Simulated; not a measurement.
# Na3B: one candidate structure

Aim: relax Na3B from this start, A15 type (Pm-3n, No. 223), and see where it ends.

Program: an electronic-structure code. Level of theory: DFT PBE, scalar-relativistic, plane waves, PAW. These are calculated values, not measurements.

1 further run of the same task is left out (it didn't finish).

**1. The structure to begin with**

Symmetry: Pm-3n, No. 223, cubic system. Conventional cell: a = 5.220 Å, b = 5.220 Å, c = 5.220 Å, α = 90.00°, β = 90.00°, γ = 90.00°. Around Na (site symmetry -4m2) lie 2 Na at 2.61 Å and 4 B at 2.92 Å. B (site symmetry m-3) is surrounded by 12 Na at 2.92 Å.

As a file:

```
CELL_PARAMETERS angstrom
5.21986 0.00000 0.00000
0.00000 5.21986 0.00000
0.00000 0.00000 5.21986
ATOMIC_POSITIONS crystal
Na 0.00000 0.50000 0.25000
Na 0.00000 0.50000 0.75000
Na 0.25000 0.00000 0.50000
Na 0.75000 0.00000 0.50000
Na 0.50000 0.75000 0.00000
Na 0.50000 0.25000 0.00000
B 0.00000 0.00000 0.00000
B 0.50000 0.50000 0.50000
```

**2. A first look at the start**

input.yaml reads:

```yaml
crystal:
  lattice:
    - [5.2198619715, 0.0, 0.0]
    - [0.0, 5.2198619715, 0.0]
    - [0.0, 0.0, 5.2198619715]
  atoms:
    - { symbol: Na, position: [0.0, 0.5, 0.25] }
    - { symbol: Na, position: [0.0, 0.5, 0.75] }
    - { symbol: Na, position: [0.25, 0.0, 0.5] }
    - { symbol: Na, position: [0.75, 0.0, 0.5] }
    - { symbol: Na, position: [0.5, 0.75, 0.0] }
    - { symbol: Na, position: [0.5, 0.25, 0.0] }
    - { symbol: B, position: [0.0, 0.0, 0.0] }
    - { symbol: B, position: [0.5, 0.5, 0.5] }
basis:
  ecutwfc: 420
kpoints:
  mp_grid: { grid: [4, 4, 4] }
hamiltonian:
  xc: pbe
scf:
  occupations: { method: gaussian, width: 0.1 }
  lower_state_search: "off"
output:
  forces: true
  stress: true
  eigenvalues: true
```

On the command line:

```bash
dft run input.yaml --threads 1 --pin off --max-ram 2560MiB --backend cpu --events-out ev --progress --plain --runs-dir out
```

Output:

```text
[... 31 lines left out ...]
SCF 1 converged in 6 iterations: F = -9223.191589 eV  dr2 = 8.59e-8
SCF converged after 6 iterations
Free energy (F): -9223.191589 eV
Harris-Foulkes:  -9223.191589 eV  (|F-HF|=5.98e-8)
Internal energy: -9223.167057 eV  (E = F + TS)
E sigma→0 (E₀):  -9223.179323 eV
Entropy (-TS):   -0.024532 eV (-3.066 meV/atom)
Fermi energy:    4.765596 eV
--- Per-component energies (eV) ---
  E_band       = -1254.534380
  E_kinetic    = 807.044230
  E_local      = -7683.702280  (includes V_loc(G=0)·N_el)
  E_nonlocal   = 720.866850
  E_hartree    = 2757.430917
  E_xc         = -293.721600
  E_vxc        = -371.133491  (∫ρ·V_xc dr)
  E_paw        = -1735.199361  (= ΣΔE_a)
  E_vpaw       = -242.477714  (= ΣTr[D̂ρ^β])
  E_aug_tail   = -0.000178  (compensation charges beyond the density's cutoff)
  E_ewald      = -3795.885634
  E_smearing   = -0.024532  (= −TS)
  E_closure    = 0.000000  (closes the sum)
  Σ components = -9223.191589   (vs F -9223.191589, Δ=0.00e0)
--- Forces (eV/Å), atoms counted from 1 ---
  atom   1  Na    -0.00000000    -0.00000000    -0.00000000
  atom   2  Na    -0.00000000    -0.00000000     0.00000000
  atom   3  Na    -0.00000000     0.00000000     0.00000000
  atom   4  Na    -0.00000000    -0.00000000     0.00000000
  atom   5  Na    -0.00000000     0.00000000     0.00000000
  atom   6  Na     0.00000000    -0.00000000     0.00000000
  atom   7  B      0.00000000     0.00000000     0.00000000
  atom   8  B      0.00000000     0.00000000     0.00000000
  max |Σ_I F_I| component: 1.90e-17 eV/Å
--- Stress (GPa, compression-positive) ---
        5.243838       0.000000       0.000000
        0.000000       5.243838       0.000000
        0.000000       0.000000       5.243838
  P = ⅓ Tr σ = 5.2438 GPa (52.438 kbar)
--- Band table (eV; the first three rows and the last of 10) ---
  k-point 0: bands = ["-47.7602", "-47.7441", "-47.7441", "-47.6957", "-47.6957", "-47.6957", "-19.9996", "-19.9996", "-19.9514", "-19.6988", "-19.6988", "-19.6988", "-19.5933", "-19.5933", "-19.5933", "-19.5862", "-19.5862", "-19.5862", "-19.5611", "-19.5611", "-19.5611", "-19.5258", "-19.5258", "-19.5258", "-1.8863", "-0.1795", "3.7946", "3.7946", "3.7946", "5.5526", "5.5526", "5.5526", "6.5651", "6.5651", "6.6075", "10.5581", "10.5581", "10.5581"]
  k-point 1: bands = ["-47.7566", "-47.7459", "-47.7383", "-47.7034", "-47.6957", "-47.6957", "-19.9965", "-19.9813", "-19.9110", "-19.6971", "-19.6971", "-19.6806", "-19.6064", "-19.6064", "-19.6059", "-19.5899", "-19.5886", "-19.5701", "-19.5701", "-19.5658", "-19.5655", "-19.5655", "-19.5263", "-19.5263", "-1.6377", "-0.3883", "3.3900", "4.0165", "4.0165", "4.4853", "5.2678", "5.2678", "6.8833", "7.6926", "7.7577", "9.3197", "9.6669", "9.6669"]
  k-point 2: bands = ["-47.7505", "-47.7505", "-47.7216", "-47.7216", "-47.6957", "-47.6957", "-19.9880", "-19.9880", "-19.7573", "-19.7573", "-19.6956", "-19.6956", "-19.6393", "-19.6393", "-19.6103", "-19.6103", "-19.5772", "-19.5772", "-19.5730", "-19.5730", "-19.5597", "-19.5597", "-19.5268", "-19.5268", "-1.0070", "-1.0070", "3.5173", "3.5173", "4.6035", "4.6035", "4.6056", "4.6056", "7.7808", "7.7808", "8.7721", "8.7721", "9.4646", "9.4646"]
  k-point 9: bands = ["-47.7227", "-47.7227", "-47.7227", "-47.7227", "-47.7227", "-47.7227", "-19.7660", "-19.7660", "-19.7660", "-19.7660", "-19.7660", "-19.7660", "-19.6790", "-19.6790", "-19.6023", "-19.6023", "-19.6023", "-19.6023", "-19.6023", "-19.6023", "-19.5758", "-19.5758", "-19.5758", "-19.5758", "-0.5233", "-0.5233", "3.5000", "3.5000", "3.5000", "3.5000", "3.5000", "3.5000", "9.5311", "9.5311", "9.5311", "9.5311", "9.5311", "9.5311"]
```

Run time: 2.4 s. Hardware: 1 thread of Intel Xeon Platinum 8375C at 2.90GHz (Ice Lake), shared host; peak memory 0.41 GiB.

Read-out: pressure 5.2 GPa, largest force 0.00 eV/Å, gap on this mesh none (metal). With stress or forces this large, a rough relaxation on a coarse mesh goes ahead of the careful one.

**3. Rough relaxation on the coarse mesh**

Changes to input.yaml since step 2:

```diff
@@ -27 +27,6 @@
   eigenvalues: true
+relax:
+  adjacent_minimum: "off"
+  f_tol: 0.04
+  max_steps: 70
+  cell: { stress_tol: 0.4 }
```

On the command line:

```bash
dft run input.yaml --threads 1 --pin off --max-ram 2560MiB --backend cpu --events-out ev --progress --plain --runs-dir out
```

Output:

```text
Warning: RAYON_NUM_THREADS=1 ignored (pool sized by the plan → 1); use --threads N
Engine: dft, x86_64-unknown-linux-gnu
Pseudopotentials: kind: paw
Pseudopotential: Na, paw, valence charge 9, recommended cutoff 420 eV (normal), Na.paw
Pseudopotential: B, paw, valence charge 3, recommended cutoff 420 eV (normal), B.paw
Functional definition: PBE
  parameter kappa = 0.804
  parameter beta = 0.06672455060314922
  exchange = pbe_x(kappa = kappa, mu = beta*pi^2/3)
  correlation = pbe_c(beta = beta)
Crystal: 8 atoms, lattice volume = 142.225 Å³
Basis set: ecut = 420 eV, 2801 PW (Γ), exchange–correlation on 72×72×72 points (8 copies of the dense FFT grid, shifted against one another)
Bands: 38, of which v1, the nominal top of the filled ones, is band 30 counted from 1 (29 counted from 0)
Symmetry: 48 space group operations
Space group: Pm-3n (ITA 223), of the structure as read, at distance tolerance 5.2e-5 Å
k-points: 10 of 64
Non-local potential: Na, projectors of the file, l = 0: 3, l = 1: 2, l = 2: 1
Non-local potential: B, projectors of the file, l = 0: 2, l = 1: 2, l = 2: 1
PAW form: soft (Blöchl's): semilocal exchange-correlation on the pseudo side does not see the compensation charge
PAW one-centre angular grid: Na, 110 points (default); XC on 64 Gauss nodes
PAW one-centre angular grid: B, 110 points (default); XC on 64 Gauss nodes
Initial density: superposition of atomic densities (neutral atoms: chi_scale 0, normalization atom), corrected by the library's trained network
Initial wavefunctions: pseudopotential atomic-orbital guess
Functional: x = pbe(κ = 0.804, μ = 0.2195149727645171), c = pbe(β = 0.06672455060314922)
SCF iter   1: F=—  HF=-9223.195292 eV  |F-HF|=—  |Δ(HF+E_count)|=         —  Δρ=1.19e-3  dr2=3.51e-3  ethr=1.77e-3  ⟨swp⟩=6.1  Hψ=1427  notcnv=0  defer=3
preconditioner: auto → Resta (q_TF=auto, 2.363 Å⁻¹)  ε∞=4.7  [insulator: Δε(μ)=0.117 eV  Ē_g=5.625 eV  σ=0.100 eV  W_gap=0.59  n_scr=26 (ndim 8)  ℏωp=10.8 eV  f_vac=0.000  D(μ)=4.84/eV (n_scr^D=32)  ε∞_Penn≈4.7]
SCF iter   2: F=—  HF=-9223.191782 eV  |F-HF|=—  |Δ(HF+E_count)|=   3.51e-3  Δρ=6.96e-4  dr2=1.26e-3  ethr=5.86e-6  ⟨swp⟩=2.5  Hψ=741  notcnv=0  defer=5
SCF iter   3: F=—  HF=-9223.191726 eV  |F-HF|=—  |Δ(HF+E_count)|=   5.61e-5  Δρ=2.61e-4  dr2=7.56e-5  ethr=2.10e-6  ⟨swp⟩=2.0  Hψ=425  notcnv=0  defer=5
SCF iter   4: F=—  HF=-9223.191588 eV  |F-HF|=—  |Δ(HF+E_count)|=   1.38e-4  Δρ=8.41e-5  dr2=1.15e-5  ethr=1.26e-7  ⟨swp⟩=2.0  Hψ=653  notcnv=0  defer=5
SCF iter   5: F=—  HF=-9223.191589 eV  |F-HF|=—  |Δ(HF+E_count)|=   9.84e-7  Δρ=3.15e-5  dr2=1.62e-6  ethr=1.92e-8  ⟨swp⟩=2.0  Hψ=605  notcnv=0  defer=5
SCF iter   6: F=-9223.191589 eV  HF=-9223.191589 eV  |F-HF|=5.98e-8  |Δ(HF+E_count)|=   7.52e-8  Δρ=8.47e-6  dr2=8.59e-8  ethr=1.67e-10  ⟨swp⟩=6.7  Hψ=1499  notcnv=0
SCF 1 converged in 6 iterations: F = -9223.191589 eV  dr2 = 8.59e-8
relax step   1: F+E_penalty+E_count = -9223.19158894 eV  Δ(F+E_penalty+E_count) = +0.000e0 eV  max|allowed force component| = 1.193e-17 eV/Å  Δτ_max = 0.0000 Å  P = +5.244 GPa  Ω = 142.225 Å³  (6 SCF iters, dr2 threshold 1.00e-7 eV, accepted)
Crystal: 8 atoms, lattice volume = 163.669 Å³
Basis set: ecut = 420 eV, 3191 PW (Γ), exchange–correlation on 72×72×72 points (8 copies of the dense FFT grid, shifted against one another)
Initial density: handed on by an earlier stage of this run
Initial wavefunctions: those handed on with the density
iter 1 solved again at ethr=2.38e-4 eV; its pass at ethr=3.10e-3 eV (dr2=1.43e-1 eV) is discarded
SCF iter   1: F=—  HF=-9223.612685 eV  |F-HF|=—  |Δ(HF+E_count)|=         —  Δρ=5.41e-3  dr2=1.44e-1  ethr=2.38e-4  ⟨swp⟩=1.0  Hψ=1722  notcnv=0
preconditioner: auto → Resta (q_TF=auto, 2.308 Å⁻¹)  ε∞=4.8  [insulator: Δε(μ)=0.109 eV  Ē_g=5.139 eV  σ=0.100 eV  W_gap=0.55  n_scr=32 (ndim 8)  ℏωp=10.1 eV  f_vac=0.000  D(μ)=5.19/eV (n_scr^D=32)  ε∞_Penn≈4.8]
SCF iter   2: F=—  HF=-9223.582787 eV  |F-HF|=—  |Δ(HF+E_count)|=   2.99e-2  Δρ=2.65e-3  dr2=3.72e-2  ethr=2.38e-4  ⟨swp⟩=1.9  Hψ=419  notcnv=0
SCF iter   3: F=—  HF=-9223.573298 eV  |F-HF|=—  |Δ(HF+E_count)|=   9.49e-3  Δρ=5.61e-4  dr2=7.09e-4  ethr=6.21e-5  ⟨swp⟩=2.0  Hψ=452  notcnv=0
SCF iter   4: F=—  HF=-9223.574016 eV  |F-HF|=—  |Δ(HF+E_count)|=   7.18e-4  Δρ=1.81e-4  dr2=2.72e-5  ethr=1.18e-6  ⟨swp⟩=3.0  Hψ=634  notcnv=0
SCF iter   5: F=—  HF=-9223.574004 eV  |F-HF|=—  |Δ(HF+E_count)|=   1.20e-5  Δρ=3.10e-5  dr2=1.38e-6  ethr=4.54e-8  ⟨swp⟩=2.0  Hψ=620  notcnv=0
SCF iter   6: F=-9223.574004 eV  HF=-9223.574004 eV  |F-HF|=4.45e-9  |Δ(HF+E_count)|=   5.68e-7  Δρ=8.72e-6  dr2=2.10e-7  ethr=1.33e-9  ⟨swp⟩=6.2  Hψ=1363  notcnv=0
SCF 2 converged in 6 iterations: F = -9223.574004 eV  dr2 = 2.10e-7
relax step   2: F+E_penalty+E_count = -9223.57400446 eV  Δ(F+E_penalty+E_count) = -3.824e-1 eV  max|allowed force component| = 2.776e-17 eV/Å  Δτ_max = 0.0000 Å  P = +0.975 GPa  Ω = 163.669 Å³  energy of the carried Pulay correction = -3.218e-3 eV  (6 SCF iters, dr2 threshold 8.00e-7 eV, accepted)
Crystal: 8 atoms, lattice volume = 169.497 Å³
Basis set: ecut = 420 eV, 3287 PW (Γ), exchange–correlation on 72×72×72 points (8 copies of the dense FFT grid, shifted against one another)
iter 1 solved again at ethr=9.78e-6 eV; its pass at ethr=3.10e-3 eV (dr2=5.87e-3 eV) is discarded
SCF iter   1: F=—  HF=-9223.594843 eV  |F-HF|=—  |Δ(HF+E_count)|=         —  Δρ=1.06e-3  dr2=5.90e-3  ethr=9.78e-6  ⟨swp⟩=1.0  Hψ=1666  notcnv=0
preconditioner: auto → Resta (q_TF=auto, 2.295 Å⁻¹)  ε∞=4.8  [insulator: Δε(μ)=0.100 eV  Ē_g=5.069 eV  σ=0.100 eV  W_gap=0.51  n_scr=32 (ndim 8)  ℏωp=9.9 eV  f_vac=0.000  D(μ)=5.67/eV (n_scr^D=32)  ε∞_Penn≈4.8]
SCF iter   2: F=—  HF=-9223.593687 eV  |F-HF|=—  |Δ(HF+E_count)|=   1.16e-3  Δρ=5.29e-4  dr2=1.56e-3  ethr=9.78e-6  ⟨swp⟩=1.9  Hψ=412  notcnv=0
SCF iter   3: F=—  HF=-9223.593313 eV  |F-HF|=—  |Δ(HF+E_count)|=   3.74e-4  Δρ=1.15e-4  dr2=3.27e-5  ethr=2.61e-6  ⟨swp⟩=2.0  Hψ=441  notcnv=0
SCF iter   4: F=—  HF=-9223.594279 eV  |F-HF|=—  |Δ(HF+E_count)|=   9.66e-4  Δρ=2.36e-5  dr2=5.37e-7  ethr=1.33e-9  ⟨swp⟩=4.3  Hψ=1649  notcnv=0
iter 5 did not close the SCF: its close was put off for the readings that it lacked (scf_convergence_deferred on its scf_iter line)
SCF iter   5: F=-9223.594279 eV  HF=-9223.594279 eV  |F-HF|=6.71e-9  |Δ(HF+E_count)|=   1.17e-7  Δρ=6.06e-6  dr2=5.08e-8  ethr=8.95e-10  ⟨swp⟩=2.0  Hψ=649  notcnv=0
SCF iter   6: F=-9223.594279 eV  HF=-9223.594279 eV  |F-HF|=2.26e-9  |Δ(HF+E_count)|=   1.38e-8  Δρ=1.65e-6  dr2=6.76e-9  ethr=8.47e-11  ⟨swp⟩=2.0  Hψ=1096  notcnv=0
SCF 3 converged in 6 iterations: F = -9223.594279 eV  dr2 = 6.76e-9
relax step   3: F+E_penalty+E_count = -9223.59427855 eV  Δ(F+E_penalty+E_count) = -2.027e-2 eV  max|allowed force component| = 1.865e-17 eV/Å  Δτ_max = 0.0000 Å  P = +0.204 GPa  Ω = 169.497 Å³  energy of the carried Pulay correction = -4.017e-3 eV  (6 SCF iters, dr2 threshold 8.00e-7 eV, accepted)
Basis set: ecut = 420 eV, 3287 PW (Γ), exchange–correlation on 80×80×80 points (8 copies of the dense FFT grid, shifted against one another)
Initial wavefunctions: pseudopotential atomic-orbital guess (no wavefunctions were taken with the density)
iter 1 solved again at ethr=2.21e-7 eV; its pass at ethr=3.10e-3 eV (dr2=1.33e-4 eV) is discarded
SCF iter   1: F=—  HF=-9223.591739 eV  |F-HF|=—  |Δ(HF+E_count)|=         —  Δρ=8.13e-4  dr2=3.28e-5  ethr=2.21e-7  ⟨swp⟩=2.9  Hψ=2242  notcnv=0
preconditioner: auto → Resta (q_TF=auto, 2.295 Å⁻¹)  ε∞=4.8  [insulator: Δε(μ)=0.098 eV  Ē_g=5.077 eV  σ=0.100 eV  W_gap=0.51  n_scr=32 (ndim 8)  ℏωp=9.9 eV  f_vac=0.000  D(μ)=5.71/eV (n_scr^D=32)  ε∞_Penn≈4.8]
SCF iter   2: F=—  HF=-9223.600195 eV  |F-HF|=—  |Δ(HF+E_count)|=   8.46e-3  Δρ=4.09e-4  dr2=7.03e-6  ethr=5.47e-8  ⟨swp⟩=2.0  Hψ=626  notcnv=0
SCF iter   3: F=—  HF=-9223.602902 eV  |F-HF|=—  |Δ(HF+E_count)|=   2.71e-3  Δρ=6.80e-5  dr2=5.05e-7  ethr=1.17e-8  ⟨swp⟩=2.0  Hψ=689  notcnv=0
SCF iter   4: F=—  HF=-9223.602975 eV  |F-HF|=—  |Δ(HF+E_count)|=   7.30e-5  Δρ=7.47e-6  dr2=1.63e-7  ethr=8.41e-10  ⟨swp⟩=2.0  Hψ=689  notcnv=0
iter 5 did not close the SCF: its close was put off for the readings that it lacked (scf_convergence_deferred on its scf_iter line)
SCF iter   5: F=-9223.602976 eV  HF=-9223.602976 eV  |F-HF|=4.44e-10  |Δ(HF+E_count)|=   1.35e-7  Δρ=1.07e-6  dr2=3.40e-9  ethr=2.72e-10  ⟨swp⟩=2.0  Hψ=444  notcnv=0
SCF iter   6: F=-9223.602976 eV  HF=-9223.602976 eV  |F-HF|=1.07e-10  |Δ(HF+E_count)|=  8.46e-10  Δρ=3.58e-7  dr2=2.90e-10  ethr=5.67e-12  ⟨swp⟩=2.1  Hψ=1330  notcnv=0
SCF 4 converged in 6 iterations: F = -9223.602976 eV  dr2 = 2.90e-10
relax step   4: F+E_penalty+E_count = -9223.60297554 eV  Δ(F+E_penalty+E_count) = -8.697e-3 eV  max|allowed force component| = 3.367e-17 eV/Å  Δτ_max = 0.0000 Å  P = +0.289 GPa  Ω = 169.497 Å³  stress off target by 2.89e-1 GPa  SCF on the basis re-selected at this cell (its energy is not comparable with the rows above)  (6 SCF iters)
basis re-selected at this cell: Δ(F+E_penalty+E_count) = -8.697e-3 eV, ΔP = +0.085 GPa vs the last step (what re-selecting the basis moved, of the pressure what is left beyond the Pulay correction that the steps carried, after the strain that the cell walked since its last selection, with what the two solves' SCF thresholds leave and, on support functions, any second-order correction that the steps lacked; it is no measure of the basis error at this ecutwfc). The dense FFT grid was sized anew with the basis: this SCF ran on 40×40×40 points, the steps before it on 36×36×36, so part of this shift can come from that change (see relax.cell in the input reference). This SCF's stress stands 2.89e-1 GPa from its target on what of the cell is left free (relax.cell.stress_tol is 4.00e-1 GPa) and its largest allowed force component is 3.37e-17 eV/Å (relax.f_tol is 4.00e-2 eV/Å): within both
SCF converged after 6 iterations
Free energy (F): -9223.602976 eV
Harris-Foulkes:  -9223.602976 eV  (|F-HF|=1.07e-10)
Internal energy: -9223.574440 eV  (E = F + TS)
E sigma→0 (E₀):  -9223.588708 eV
Entropy (-TS):   -0.028536 eV (-3.567 meV/atom)
Fermi energy:    3.595460 eV
--- Per-component energies (eV) ---
  E_band       = -1327.413851
  E_kinetic    = 799.338818
  E_local      = -8037.150749  (includes V_loc(G=0)·N_el)
  E_nonlocal   = 719.968575
  E_hartree    = 2900.063276
  E_xc         = -290.218364
  E_vxc        = -366.442425  (∫ρ·V_xc dr)
  E_paw        = -1735.283273  (= ΣΔE_a)
  E_vpaw       = -243.253823  (= ΣTr[D̂ρ^β])
  E_aug_tail   = -0.000193  (compensation charges beyond the density's cutoff)
  E_ewald      = -3580.292531
  E_smearing   = -0.028536  (= −TS)
  E_closure    = 0.000000  (closes the sum)
  Σ components = -9223.602976   (vs F -9223.602976, Δ=0.00e0)
--- Forces (eV/Å), atoms counted from 1 ---
  atom   1  Na    -0.00000000    -0.00000000     0.00000000
  atom   2  Na     0.00000000     0.00000000    -0.00000000
  atom   3  Na     0.00000000    -0.00000000     0.00000000
  atom   4  Na    -0.00000000     0.00000000    -0.00000000
  atom   5  Na    -0.00000000    -0.00000000     0.00000000
  atom   6  Na     0.00000000     0.00000000    -0.00000000
  atom   7  B      0.00000000     0.00000000     0.00000000
  atom   8  B     -0.00000000     0.00000000     0.00000000
  max |Σ_I F_I| component: 4.92e-18 eV/Å
--- Stress (GPa, compression-positive) ---
        0.288775      -0.000000      -0.000000
       -0.000000       0.288775      -0.000000
       -0.000000      -0.000000       0.288775
  P = ⅓ Tr σ = 0.2888 GPa (2.888 kbar)
--- Band table (eV; the first three rows and the last of 10) ---
  k-point 0: bands = ["-48.9974", "-48.9900", "-48.9900", "-48.9639", "-48.9639", "-48.9639", "-21.1375", "-21.1375", "-21.1096", "-20.9196", "-20.9196", "-20.9196", "-20.8582", "-20.8582", "-20.8582", "-20.8566", "-20.8566", "-20.8566", "-20.8399", "-20.8399", "-20.8399", "-20.8376", "-20.8376", "-20.8376", "-2.6547", "-1.3382", "2.7258", "2.7258", "2.7258", "4.3013", "4.3013", "4.3013", "4.5333", "5.0015", "5.0015", "8.7543", "8.7543", "8.7543"]
  k-point 1: bands = ["-48.9957", "-48.9908", "-48.9869", "-48.9680", "-48.9639", "-48.9639", "-21.1356", "-21.1263", "-21.0828", "-20.9185", "-20.9185", "-20.9095", "-20.8835", "-20.8665", "-20.8665", "-20.8626", "-20.8555", "-20.8465", "-20.8465", "-20.8428", "-20.8428", "-20.8426", "-20.8377", "-20.8377", "-2.4544", "-1.4913", "2.2923", "2.9260", "2.9260", "3.1249", "4.0495", "4.0495", "5.2867", "5.8109", "6.0512", "7.5162", "7.9799", "7.9799"]
  k-point 2: bands = ["-48.9929", "-48.9929", "-48.9778", "-48.9778", "-48.9639", "-48.9639", "-21.1303", "-21.1303", "-20.9846", "-20.9846", "-20.9175", "-20.9175", "-20.8860", "-20.8860", "-20.8687", "-20.8687", "-20.8491", "-20.8491", "-20.8472", "-20.8472", "-20.8398", "-20.8398", "-20.8389", "-20.8389", "-1.9571", "-1.9571", "2.3096", "2.3096", "3.4439", "3.4439", "3.4679", "3.4679", "6.1111", "6.1111", "6.8312", "6.8312", "7.7758", "7.7758"]
  k-point 9: bands = ["-48.9782", "-48.9782", "-48.9782", "-48.9782", "-48.9782", "-48.9782", "-20.9883", "-20.9883", "-20.9883", "-20.9883", "-20.9883", "-20.9883", "-20.9068", "-20.9068", "-20.8652", "-20.8652", "-20.8652", "-20.8652", "-20.8652", "-20.8652", "-20.8492", "-20.8492", "-20.8492", "-20.8492", "-1.6046", "-1.6046", "2.4128", "2.4128", "2.4128", "2.4128", "2.4128", "2.4128", "7.6966", "7.6966", "7.6966", "7.6966", "7.6966", "7.6966"]
--- Relaxed structure (3 steps of the walk, 3 accepted, 1 SCFs on fresh bases) ---
  F+E_penalty+E_count = -9223.60297554 eV   max|allowed force component| = 3.367e-17 eV/Å   (the final SCF, on the basis selected at the relaxed cell)
  cell:  # Å, volume = 169.4966 Å³
    - [5.534184399385749, -8.987673073807101e-34, -2.5679065925163142e-33]
    - [-1.925929944387236e-33, 5.534184399385749, 5.135813185032629e-34]
    - [-1.0271626370065259e-33, 5.135813185032629e-34, 5.534184399385749]
  atoms:
    - { symbol: Na, position: [4.999240937866309e-34, 0.49999999999999994, 0.24999999999999997] }
    - { symbol: Na, position: [4.86856694833146e-34, 0.49999999999999994, 0.7499999999999999] }
    - { symbol: Na, position: [0.24999999999999997, 9.704465399279205e-35, 0.49999999999999994] }
    - { symbol: Na, position: [0.7499999999999999, 1.4623956770002922e-34, 0.49999999999999994] }
    - { symbol: Na, position: [0.49999999999999994, 0.7499999999999999, 6.845971878204392e-35] }
    - { symbol: Na, position: [0.49999999999999994, 0.24999999999999997, 7.460908299544859e-35] }
    - { symbol: B, position: [-7.591582289079706e-34, 1.5565578165180503e-35, 8.167124345928052e-37] }
    - { symbol: B, position: [0.49999999999999994, 0.49999999999999994, 0.49999999999999994] }
```

Wall time 12 s (1 thread of Intel Xeon Platinum 8375C at 2.90GHz (Ice Lake), shared host); peak memory 0.44 GiB.

The steps of the relaxation:

```csv
step,energy from step 1 (eV/cell),largest force component (eV/Å),pressure (GPa),volume (Å³)
1,0.0000,0.0000,5.24,142.23
2,-0.3824,0.0000,0.97,163.67
3,-0.4027,0.0000,0.20,169.50
4,-0.4114,0.0000,0.29,169.50
```

Step 1 is the start. Step 4 repeats the geometry before it on a plane-wave basis chosen anew for that cell, so its energy need not be comparable with the rows above.

|  | before | after | change |
| --- | --- | --- | --- |
| a (Å) | 5.220 | 5.534 | +6.0 % |
| b (Å) | 5.220 | 5.534 | +6.0 % |
| c (Å) | 5.220 | 5.534 | +6.0 % |
| volume (Å³/atom) | 17.78 | 21.19 | +19.2 % |
| shortest distance (Å) | 2.610 | 2.767 | +6.0 % |
| space group (0.01 Å) | Pm-3n | Pm-3n | same |

The run keeps the 48 symmetry operations of the start, so it could not have lowered the symmetry.

(Part 1 of 2 ends here.)
